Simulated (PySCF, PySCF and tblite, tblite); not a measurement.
# C₄H₂O₃S₂: a path driven as rotation about a bond, and NMR exchange

How fast is rotation about a bond in C₄H₂O₃S₂ (`O=COc1csc(=S)o1`), and when do the exchanging lines merge?

Programs: PySCF 2.14.0 with density-fitted response routines of our own, and tblite 0.8.0. All values are computed, except where a source is named. Atoms count from 0 throughout.

## 1. The molecule as given

11 atoms, charge 0, multiplicity 1; geometry from: force field or distance geometry start.

Bonds of the start (Å): C1–H9 1.10, C1–O2 1.36, C3–C4 1.33, C3–O8 1.42, C4–H10 1.08, C4–S5 1.71, C6–O8 1.37, C6–S7 1.66, O0–C1 1.24, O2–C3 1.38, S5–C6 1.75.

## 2. GFN2-xTB relaxation, start minimum

Job settings and geometry (Å):

```
{"job": {"xc": "GFN2-xTB", "basis": "xTB", "kind": "relax"}, "charge": 0, "multiplicity": 1}
O     -1.732500    -1.255200     1.068600
C     -2.100700    -0.737100     0.008600
O     -1.382800     0.101500    -0.785700
C     -0.074100     0.266500    -0.366000
C      0.415700     1.455200    -0.012300
S      2.065600     1.350000     0.438500
C      1.999900    -0.370700     0.113700
S      3.258800    -1.447000     0.277700
O      0.796800    -0.856900    -0.323100
H     -3.098500    -0.885700    -0.420400
H     -0.142800     2.382000    -0.025600
```

Started as:

```console
$ OMP_NUM_THREADS=1 python ens_run.py task.json out
```

The driver reads the study from task.json and runs its stages one after another.

Standard output:

```text
step      E/eV     max force
  0    -768.23901    3.773
  1    -768.43977    5.001
  2    -768.57668    1.008
  3    -768.59662    0.626
  4    -768.60709    0.321
  5    -768.61467    0.412
  6    -768.62032    0.236
  7    -768.62334    0.152
  8    -768.62566    0.158
  9    -768.62728    0.118
 10    -768.62842    0.097
 11    -768.62911    0.086
 12    -768.62961    0.077
 13    -768.63014    0.104
 14    -768.63079    0.104
 15    -768.63150    0.070
 16    -768.63224    0.074
 17    -768.63313    0.101
 18    -768.63420    0.148
 19    -768.63521    0.132
 20    -768.63586    0.062
 21    -768.63619    0.060
 22    -768.63644    0.048
 23    -768.63671    0.054
 24    -768.63692    0.039
 25    -768.63706    0.031
 26    -768.63716    0.028
 27    -768.63726    0.027
 28    -768.63736    0.027
 29    -768.63746    0.033
 30    -768.63756    0.031
 31    -768.63766    0.031
 32    -768.63774    0.028
 33    -768.63780    0.022
 34    -768.63786    0.025
 35    -768.63795    0.030
 36    -768.63807    0.033
 37    -768.63822    0.033
 38    -768.63838    0.034
 39    -768.63854    0.035
 40    -768.63867    0.040
 41    -768.63877    0.033
 42    -768.63885    0.026
 43    -768.63895    0.034
 44    -768.63913    0.057
 45    -768.63946    0.083
 46    -768.63995    0.095
 47    -768.64058    0.080
 48    -768.64129    0.062
 49    -768.64189    0.079
 50    -768.64212    0.096
 51    -768.64219    0.202
 52    -768.64258    0.037
 53    -768.64271    0.030
 54    -768.64301    0.049
 55    -768.64306    0.019
 56    -768.64310    0.018
 57    -768.64311    0.010
 58    -768.64312    0.009
 59    -768.64313    0.006
 60    -768.64313    0.008
 61    -768.64314    0.006
 62    -768.64314    0.008
 63    -768.64315    0.007
 64    -768.64316    0.009
 65    -768.64316    0.012
 66    -768.64317    0.011
 67    -768.64318    0.009
 68    -768.64318    0.006
 69    -768.64319    0.007
 70    -768.64320    0.008
 71    -768.64320    0.004
 72    -768.64320    0.002
```

Gain 0.404 eV; displacement 0.18 Å root mean square.

## 3. Relaxed scan, rotation

Job settings and geometry (Å):

```
{"job": {"xc": "GFN2-xTB", "basis": "xTB", "coordinate": [["t", [4, 3, 2, 1], 0.5], ["t", [8, 3, 2, 1], 0.5]], "kind": "drive"}, "charge": 0, "multiplicity": 1}
O     -1.721252    -1.534400     0.908779
C     -2.100052    -0.859544     0.012662
O     -1.406635     0.130717    -0.599857
C     -0.112106     0.355465    -0.258827
C      0.459339     1.553759    -0.066413
S      2.151495     1.362362     0.271030
C      1.975312    -0.400430     0.134087
S      3.147645    -1.498549     0.306016
O      0.704856    -0.716471    -0.152294
H     -3.086361    -0.904938    -0.471134
H     -0.006817     2.514699    -0.110014
```

Standard output:

```text
point  coordinate     E/eV
  0    -30.700     -768.63860
  1    -15.700     -768.62939
  2     -0.600     -768.62499
  3     14.500     -768.63218
  4     29.600     -768.65157
  5     44.600     -768.67722
  6     59.600     -768.70100
  7     74.500     -768.71700
  8     89.400     -768.72289
  9    104.300     -768.71780
 10    119.200     -768.70259
 11    134.100     -768.67922
```

The highest point is number 2, 0.3 kcal/mol above the first.

## 4. Nudged elastic band, leg 1

The job, as its differences from that of step 3:

```diff
@@ -1,2 +1,2 @@
-{"job": {"xc": "GFN2-xTB", "basis": "xTB", "coordinate": [["t", [4, 3, 2, 1], 0.5], ["t", [8, 3, 2, 1], 0.5]], "kind": "drive"}, "charge": 0, "multiplicity": 1}
+{"job": {"xc": "GFN2-xTB", "basis": "xTB", "kind": "neb"}, "charge": 0, "multiplicity": 1}
 O     -1.721252    -1.534400     0.908779
```

Standard output:

```text
image   E - E0 / eV
  0       0.0000
  1       0.0116
  2       0.0185
  3       0.0053
  4      -0.0297
  5      -0.0635
  6      -0.0798
```

The highest point is number 2, 0.4 kcal/mol above the first.

## 5. Saddle search, leg 1

Job settings and geometry (Å):

```
{"job": {"xc": "GFN2-xTB", "basis": "xTB", "kind": "saddle"}, "charge": 0, "multiplicity": 1}
O     -1.984269    -0.776140     1.204551
C     -2.159769    -0.671247     0.037451
O     -1.271172    -0.182330    -0.857043
C     -0.040666     0.175579    -0.391357
C      0.354558     1.372618     0.063102
S      2.029587     1.318075     0.512712
C      2.092038    -0.398746     0.055438
S      3.383384    -1.366008     0.138578
O      0.894962    -0.802384    -0.389837
H     -3.072356    -0.936707    -0.513160
H     -0.226296     2.267291     0.139564
```

Standard output:

```text
step      E/eV     max force
  0    -768.62472   0.0592
  1    -768.62533   0.0071
  2    -768.62533   0.0000
lowest wavenumbers (cm-1): -33.4 86.6 155.3 180.6 261.4 267.2
```

Point group C1; 1 imaginary mode, 33i cm⁻¹, carried by O0, S7, O2, S5. Steps downhill from it reached both ends.

## 6. Shieldings, start: PBE0/pcSseg-1

Job settings and geometry (Å):

```
{"job": {"kind": "nmr", "xc": "PBE0", "basis": "pcSseg-1", "pop": false}, "charge": 0, "multiplicity": 1}
O     -1.721252    -1.534400     0.908779
C     -2.100052    -0.859544     0.012662
O     -1.406635     0.130717    -0.599857
C     -0.112106     0.355465    -0.258827
C      0.459339     1.553759    -0.066413
S      2.151495     1.362362     0.271030
C      1.975312    -0.400430     0.134087
S      3.147645    -1.498549     0.306016
O      0.704856    -0.716471    -0.152294
H     -3.086361    -0.904938    -0.471134
H     -0.006817     2.514699    -0.110014
```

Standard output:

```text
coarse grid: 12096 points
cycle   1  E = -1174.5809502936  dE =  2.159e+00  |g| = 1.008e+00  |ddm| = 3.594e+00
cycle   2  E = -1173.9580105608  dE =  6.229e-01  |g| = 1.988e+00  |ddm| = 2.208e+00
cycle   3  E = -1174.7743766259  dE = -8.164e-01  |g| = 3.074e-01  |ddm| = 1.689e+00
cycle   4  E = -1174.7907551535  dE = -1.638e-02  |g| = 1.025e-01  |ddm| = 2.744e-01
cycle   5  E = -1174.7925204105  dE = -1.765e-03  |g| = 2.562e-02  |ddm| = 7.574e-02
cycle   6  E = -1174.7926386544  dE = -1.182e-04  |g| = 1.201e-02  |ddm| = 3.022e-02
cycle   7  E = -1174.7926723351  dE = -3.368e-05  |g| = 2.099e-03  |ddm| = 1.141e-02
cycle   8  E = -1174.7926730060  dE = -6.709e-07  |g| = 1.202e-03  |ddm| = 2.813e-03
final grid: 112696 points
cycle   9  E = -1174.8820070697  dE = -8.957e-06  |g| = 1.584e-02  |ddm| = 2.723e-02
cycle  10  E = -1174.8819284711  dE =  7.860e-05  |g| = 2.506e-02  |ddm| = 2.754e-02
cycle  11  E = -1174.8820517431  dE = -1.233e-04  |g| = 2.802e-03  |ddm| = 1.945e-02
cycle  12  E = -1174.8820536394  dE = -1.896e-06  |g| = 5.092e-04  |ddm| = 3.067e-03
cycle  13  E = -1174.8820536870  dE = -4.758e-08  |g| = 1.666e-04  |ddm| = 5.453e-04
cycle  14  E = -1174.8820536923  dE = -5.310e-09  |g| = 7.335e-05  |ddm| = 2.172e-04
cycle  15  E = -1174.8820536936  dE = -1.256e-09  |g| = 1.229e-05  |ddm| = 8.059e-05
cycle  16  E = -1174.8820536936  dE = -3.456e-11  |g| = 5.703e-06  |ddm| = 2.109e-05
converged SCF energy = -1174.8820536936

GIAO shielding tensors (ppm)
atom      isotropic    diamagn.    paramagn.     s11        s22        s33       span
  0 O     -140.947     401.017    -541.964   -437.536   -267.801    282.495    720.031
  1 C       28.029     244.410    -216.381    -86.138     70.860     99.365    185.503
  2 O       90.652     400.827    -310.174    -50.801    129.775    192.984    243.785
  3 C       32.911     251.821    -218.911    -44.966     62.898     80.800    125.767
  4 C       85.996     259.366    -173.371     24.147     95.334    138.505    114.358
  5 S      242.829    1053.801    -810.972   -147.491    396.679    479.298    626.790
  6 C      -15.372     255.401    -270.772   -169.878     54.266     69.497    239.376
  7 S      143.160    1054.494    -911.334   -318.172    100.369    647.282    965.454
  8 O        2.351     401.630    -399.279   -149.744      0.985    155.810    305.554
  9 H       23.849      25.670      -1.821     19.567     23.716     28.263      8.696
 10 H       25.926      30.857      -4.931     22.662     25.920     29.196      6.534
```

Run time: 23 s. Hardware: 1 thread of Arm Neoverse V1, shared host; peak memory 0.81 GiB.

Key values: HOMO -6.69 eV, LUMO -1.70 eV; dipole 5.07 D.

## 7. Shieldings, saddle of leg 1: PBE0/pcSseg-1

Job settings and geometry (Å):

```
{"job": {"kind": "nmr", "xc": "PBE0", "basis": "pcSseg-1", "pop": false}, "charge": 0, "multiplicity": 1}
O     -2.002756    -0.785432     1.205435
C     -2.166481    -0.676966     0.036802
O     -1.273560    -0.175572    -0.845968
C     -0.042049     0.179239    -0.379201
C      0.361849     1.378451     0.059732
S      2.040175     1.323373     0.497546
C      2.094472    -0.396678     0.053964
S      3.381532    -1.370170     0.134710
O      0.892429    -0.800433    -0.378967
H     -3.069639    -0.950484    -0.526459
H     -0.215971     2.274671     0.142406
```

Standard output:

```text
coarse grid: 12096 points
cycle   1  E = -1174.5849480477  dE =  2.147e+00  |g| = 1.004e+00  |ddm| = 3.589e+00
cycle   2  E = -1173.9882443886  dE =  5.967e-01  |g| = 1.957e+00  |ddm| = 2.198e+00
cycle   3  E = -1174.7745032655  dE = -7.863e-01  |g| = 3.162e-01  |ddm| = 1.678e+00
cycle   4  E = -1174.7919189941  dE = -1.742e-02  |g| = 1.060e-01  |ddm| = 2.924e-01
cycle   5  E = -1174.7937784047  dE = -1.859e-03  |g| = 3.242e-02  |ddm| = 8.449e-02
cycle   6  E = -1174.7939943328  dE = -2.159e-04  |g| = 1.110e-02  |ddm| = 3.481e-02
cycle   7  E = -1174.7940237108  dE = -2.938e-05  |g| = 1.934e-03  |ddm| = 1.103e-02
cycle   8  E = -1174.7940242315  dE = -5.207e-07  |g| = 1.147e-03  |ddm| = 2.565e-03
final grid: 112696 points
cycle   9  E = -1174.8834934676  dE = -9.533e-06  |g| = 1.572e-02  |ddm| = 2.600e-02
cycle  10  E = -1174.8834156489  dE =  7.782e-05  |g| = 2.487e-02  |ddm| = 2.783e-02
cycle  11  E = -1174.8835379065  dE = -1.223e-04  |g| = 2.757e-03  |ddm| = 1.953e-02
cycle  12  E = -1174.8835397250  dE = -1.819e-06  |g| = 5.134e-04  |ddm| = 2.990e-03
cycle  13  E = -1174.8835397727  dE = -4.765e-08  |g| = 1.739e-04  |ddm| = 5.317e-04
cycle  14  E = -1174.8835397788  dE = -6.140e-09  |g| = 6.690e-05  |ddm| = 2.186e-04
cycle  15  E = -1174.8835397799  dE = -1.048e-09  |g| = 1.158e-05  |ddm| = 7.370e-05
cycle  16  E = -1174.8835397799  dE = -3.456e-11  |g| = 6.069e-06  |ddm| = 2.047e-05
converged SCF energy = -1174.8835397799

GIAO shielding tensors (ppm)
atom      isotropic    diamagn.    paramagn.     s11        s22        s33       span
  0 O     -131.338     400.967    -532.305   -421.423   -257.178    284.588    706.011
  1 C       23.855     244.701    -220.845    -88.813     70.556     89.824    178.637
  2 O       89.634     401.429    -311.795    -36.073    106.230    198.743    234.816
  3 C       34.328     251.250    -216.922    -40.977     60.888     83.075    124.052
  4 C       80.073     260.251    -180.177     11.251     89.821    139.148    127.897
  5 S      230.428    1053.951    -823.523   -147.629    376.563    462.349    609.978
  6 C      -15.801     255.940    -271.741   -170.781     56.434     66.944    237.726
  7 S      145.126    1054.308    -909.182   -312.381     98.681    649.078    961.459
  8 O       -0.873     400.285    -401.159   -145.729     -1.527    144.635    290.364
  9 H       23.769      25.762      -1.993     20.052     23.461     27.795      7.743
 10 H       25.804      31.373      -5.569     22.879     26.004     28.527      5.648
```

Run time: 30 s. Hardware: 1 thread of Arm Neoverse V1, shared host; peak memory 0.82 GiB.

In short: HOMO -6.77 eV, LUMO -1.73 eV; dipole 4.58 D.

The fields below are evaluated on a grid from the run's orbitals.

Frontier orbitals at PBE0/pcSseg-1, with the share of their density that lies nearest to each atom:

| orbital | energy (eV) | lies on |
| --- | --- | --- |
| HOMO | -6.77 | S7 40 %; S5 25 %; C3, C4 about 11 % each |
| LUMO | -1.73 | C6 39 %; S7 31 %; S5 16 % |

ELF in a plane through or near 6 of the atoms.

Ten even steps from '0' (0.00) to '9' (1.00):
```
0000000000000000000000000000
0000000000000000000000000000
0000000000000000000000000000
0000000000004896000000000000
0000002321018999500000000000
0000147875239999500000000000
0000269975666997100000000000
0000168464873362000000000000
0000026522556984001111000000
0000001588304775224455410000
0024421454434554242378860000
0168986831788520033189981000
0268941485478730025568850000
0148828063037630002211100000
0025863884002210000000000000
0001579986000000000000000000
0000257764000000000000000000
0000012210000000000000000000
0000000000000000000000000000
0000000000000000000000000000
```
The map spans 11.7 Å across and 9.8 Å up, centred on the molecule. Atoms in the plane (x, y in Å): C1 (2.2, -0.5), C4 (-0.5, 1.3), S5 (-2.2, 1.1), C6 (-2.0, -0.6), S7 (-3.2, -1.7), H10 (0.0, 2.3).

log10 of the density (e/Å³) in the same plane.

Values, 10 rows by 14 columns:
```
-4.0 -4.0 -4.0 -4.0 -4.0 -4.0 -4.0 -4.0 -4.0 -4.0 -4.0 -4.0 -4.0 -4.0
-4.0 -4.0 -4.0 -3.6 -3.3 -3.3 -2.9 -2.8 -3.5 -4.0 -4.0 -4.0 -4.0 -4.0
-4.0 -4.0 -2.9 -1.9 -1.6 -1.7 -1.0 -0.8 -1.9 -3.5 -4.0 -4.0 -4.0 -4.0
-4.0 -3.5 -2.0 -0.7  0.0 -0.2  0.2  0.0 -1.4 -2.6 -3.1 -3.7 -4.0 -4.0
-4.0 -3.2 -1.9 -0.6  0.7  0.0  0.2  0.0 -1.0 -1.1 -1.4 -2.2 -3.3 -4.0
-3.5 -2.1 -1.3 -0.8  0.2 -0.1 -0.1 -0.1 -0.4  0.2  0.1 -0.9 -2.5 -4.0
-2.9 -1.5 -0.2  0.5  0.2 -0.1  0.2 -0.8 -1.3 -0.4 -0.4 -1.2 -2.6 -4.0
-3.1 -1.7 -0.4  0.2 -0.4 -1.4 -1.5 -2.0 -2.7 -2.2 -2.3 -2.8 -3.7 -4.0
-4.0 -2.7 -1.7 -1.2 -1.5 -2.3 -3.5 -4.0 -4.0 -4.0 -4.0 -4.0 -4.0 -4.0
-4.0 -4.0 -3.3 -2.9 -2.9 -3.5 -4.0 -4.0 -4.0 -4.0 -4.0 -4.0 -4.0 -4.0
```
The map spans 11.7 Å across and 9.8 Å up, centred on the molecule. Atoms in the plane (x, y in Å): C1 (2.2, -0.5), C4 (-0.5, 1.3), S5 (-2.2, 1.1), C6 (-2.0, -0.6), S7 (-3.2, -1.7), H10 (0.0, 2.3).

On the surface of density 0.002 e/bohr³ the electrostatic potential runs from -1.15 V near S7 to 1.82 V near H10.

## 8. Shieldings, end: PBE0/pcSseg-1

Job settings and geometry (Å):

```
{"job": {"kind": "nmr", "xc": "PBE0", "basis": "pcSseg-1", "pop": false}, "charge": 0, "multiplicity": 1}
O     -2.515989     0.712206     0.360996
C     -2.302218    -0.346483    -0.139425
O     -1.103413    -0.879407    -0.407040
C      0.046846    -0.218651    -0.111111
C      0.264671     0.984359     0.443167
S      1.972379     1.280500     0.566366
C      2.300555    -0.300054    -0.166667
S      3.753281    -0.939574    -0.472890
O      1.148420    -0.928279    -0.447858
H     -3.064121    -1.067747    -0.467237
H     -0.457696     1.698455     0.778751
```

Standard output:

```text
coarse grid: 12096 points
cycle   1  E = -1174.5889773325  dE =  2.164e+00  |g| = 1.001e+00  |ddm| = 3.586e+00
cycle   2  E = -1173.9885759394  dE =  6.004e-01  |g| = 1.956e+00  |ddm| = 2.133e+00
cycle   3  E = -1174.7764926321  dE = -7.879e-01  |g| = 3.208e-01  |ddm| = 1.634e+00
cycle   4  E = -1174.7945076316  dE = -1.801e-02  |g| = 1.064e-01  |ddm| = 3.014e-01
cycle   5  E = -1174.7963577890  dE = -1.850e-03  |g| = 3.473e-02  |ddm| = 8.745e-02
cycle   6  E = -1174.7966146977  dE = -2.569e-04  |g| = 1.034e-02  |ddm| = 3.529e-02
cycle   7  E = -1174.7966409964  dE = -2.630e-05  |g| = 1.746e-03  |ddm| = 1.080e-02
cycle   8  E = -1174.7966415905  dE = -5.940e-07  |g| = 8.147e-04  |ddm| = 2.537e-03
final grid: 112696 points
cycle   9  E = -1174.8861939713  dE = -1.046e-05  |g| = 1.545e-02  |ddm| = 2.680e-02
cycle  10  E = -1174.8861229491  dE =  7.102e-05  |g| = 2.435e-02  |ddm| = 2.572e-02
cycle  11  E = -1174.8862363277  dE = -1.134e-04  |g| = 2.532e-03  |ddm| = 1.763e-02
cycle  12  E = -1174.8862377891  dE = -1.461e-06  |g| = 5.425e-04  |ddm| = 2.717e-03
cycle  13  E = -1174.8862378442  dE = -5.510e-08  |g| = 1.701e-04  |ddm| = 5.619e-04
cycle  14  E = -1174.8862378500  dE = -5.780e-09  |g| = 7.101e-05  |ddm| = 2.185e-04
cycle  15  E = -1174.8862378512  dE = -1.222e-09  |g| = 1.269e-05  |ddm| = 8.043e-05
cycle  16  E = -1174.8862378513  dE = -3.274e-11  |g| = 6.985e-06  |ddm| = 2.290e-05
converged SCF energy = -1174.8862378513

GIAO shielding tensors (ppm)
atom      isotropic    diamagn.    paramagn.     s11        s22        s33       span
  0 O     -128.063     401.582    -529.644   -427.488   -245.847    289.147    716.635
  1 C       27.489     244.367    -216.878    -82.298     73.720     91.045    173.343
  2 O       88.681     401.232    -312.550    -77.976    140.486    203.534    281.510
  3 C       33.860     250.126    -216.266    -39.732     64.648     76.662    116.394
  4 C       84.497     260.507    -176.010     28.418     87.003    138.070    109.652
  5 S      238.056    1053.981    -815.925   -151.029    375.645    489.551    640.579
  6 C      -14.247     256.460    -270.707   -171.635     60.866     68.029    239.664
  7 S      154.288    1054.008    -899.720   -313.064    107.237    668.690    981.754
  8 O        7.984     399.030    -391.046   -136.458     16.628    143.782    280.241
  9 H       23.688      25.413      -1.725     18.766     23.809     28.488      9.723
 10 H       24.769      32.091      -7.322     19.562     26.038     28.708      9.146
```

Run time: 24 s. Hardware: 1 thread of Arm Neoverse V1, shared host; peak memory 0.82 GiB.

Key values: HOMO -6.71 eV, LUMO -1.74 eV; dipole 3.47 D.

## 9. Kinetics and line shapes

Job settings and geometry (Å):

```
{"job": {"smiles": "O=COc1csc(=S)o1", "charge": 0, "mult": 1, "motion": "rotation", "what": "aryl ether", "atoms": [3, 2], "drives": [{"terms": [["t", [4, 3, 2, 1], 0.5], ["t", [8, 3, 2, 1], 0.5]], "by": 180, "n": 12}], "study": "path", "level": {"kind": "nmr", "xc": "PBE0", "basis": "pcSseg-1"}, "fields": [360, 500, 900], "first": 0, "seed": 758, "kind": "path"}, "charge": 0, "multiplicity": 1}
O     -1.721252    -1.534400     0.908779
C     -2.100052    -0.859544     0.012662
O     -1.406635     0.130717    -0.599857
C     -0.112106     0.355465    -0.258827
C      0.459339     1.553759    -0.066413
S      2.151495     1.362362     0.271030
C      1.975312    -0.400430     0.134087
S      3.147645    -1.498549     0.306016
O      0.704856    -0.716471    -0.152294
H     -3.086361    -0.904938    -0.471134
H     -0.006817     2.514699    -0.110014
```

Standard output:

```text
stationary points (kcal/mol above the start)
  n  kind          group   xTB      DFT    lowest mode
  0  minimum      C1       0.00     0.00      31.6
  1  saddle       C1       0.41    -0.95     -33.4
  2  minimum      Cs      -1.84    -2.65      34.8

GFN2-xTB energies: T/K, barrier G, reaction G (kcal/mol), k forward, k back (1/s)
 150.00     0.63    -1.62   3.81e+11   3.35e+09
 200.00     0.75    -1.60   6.27e+11   2.26e+10
 250.00     0.89    -1.58   8.64e+11   7.22e+10
 298.15     1.04    -1.56   1.08e+12   1.54e+11
 350.00     1.20    -1.55   1.29e+12   2.79e+11
 400.00     1.37    -1.53   1.48e+12    4.3e+11
 500.00     1.73    -1.51   1.82e+12   7.96e+11

PBE0/pcSseg-1 + D3(BJ) energies: T/K, barrier G, reaction G (kcal/mol), k forward, k back (1/s)
 150.00    -0.73    -2.43   3.63e+13    2.1e+10
 200.00    -0.61    -2.41   1.91e+13   8.95e+10
 250.00    -0.47    -2.39   1.33e+13   2.17e+11
 298.15    -0.32    -2.37   1.07e+13   3.89e+11
 350.00    -0.15    -2.36   9.09e+12   6.13e+11
 400.00     0.02    -2.34   8.17e+12   8.56e+11
 500.00     0.37    -2.32   7.15e+12   1.38e+12
```

Barriers by level (kcal/mol; entropies in cal/(mol K)). Zero-point and thermal terms come from xTB in every row. ΔG‡ leaves symmetry out; the rate counts one path; effective ΔG‡, where given, is the barrier that would give that rate by Eyring's equation alone:

| level | ΔE‡ | with zero-point | ΔH‡ | ΔS‡ | ΔG‡ (298 K) | ΔE of reaction | k at 298 K (1/s) | effective ΔG‡ |
| --- | --- | --- | --- | --- | --- | --- | --- | --- |
| GFN2-xTB | 0.41 | 0.39 | -0.16 | -4.0 | 1.04 | -1.84 | 1.1e+12 | 1.04 |
| PBE0/pcSseg-1 + D3(BJ) | -0.95 | -0.97 | -1.51 | -4.0 | -0.32 | -2.65 | – | – |

Where the barrier is not positive, the rates in the log have no meaning.

## 10. Nudged elastic band, band settings drawn wide

Job settings and geometry (Å):

```
{"job": {"images": 11, "spring": 0.1, "start": "scan", "climb": true, "fmax": 0.1, "method": "GFN1-xTB", "steps": 200, "xc": "GFN1-xTB", "basis": "xTB", "kind": "neb"}, "charge": 0, "multiplicity": 1}
O     -1.721252    -1.534400     0.908779
C     -2.100052    -0.859544     0.012662
O     -1.406635     0.130717    -0.599857
C     -0.112106     0.355465    -0.258827
C      0.459339     1.553759    -0.066413
S      2.151495     1.362362     0.271030
C      1.975312    -0.400430     0.134087
S      3.147645    -1.498549     0.306016
O      0.704856    -0.716471    -0.152294
H     -3.086361    -0.904938    -0.471134
H     -0.006817     2.514699    -0.110014
```

Standard output:

```text
image   E - E0 / eV
  0       0.0000
  1      -0.0133
  2      -0.0060
  3      -0.0036
  4      -0.0100
  5      -0.0250
  6      -0.0501
  7      -0.0829
  8      -0.1108
  9      -0.1258
 10      -0.1134
```

## 11. What came out

| quantity | value |
| --- | --- |
| barrier (GFN2-xTB) | ΔE‡ 0.4 kcal/mol |
| xTB's saddle at PBE0/pcSseg-1 + D3(BJ) | -0.9 kcal/mol from the start, -1.0 with zero-point energy |

On the xTB geometries PBE0/pcSseg-1 + D3(BJ) finds no proper saddle: the saddle lies below the start, so these points are not stationary on its surface, or the level is too crude. No rate or coalescence follows from it.
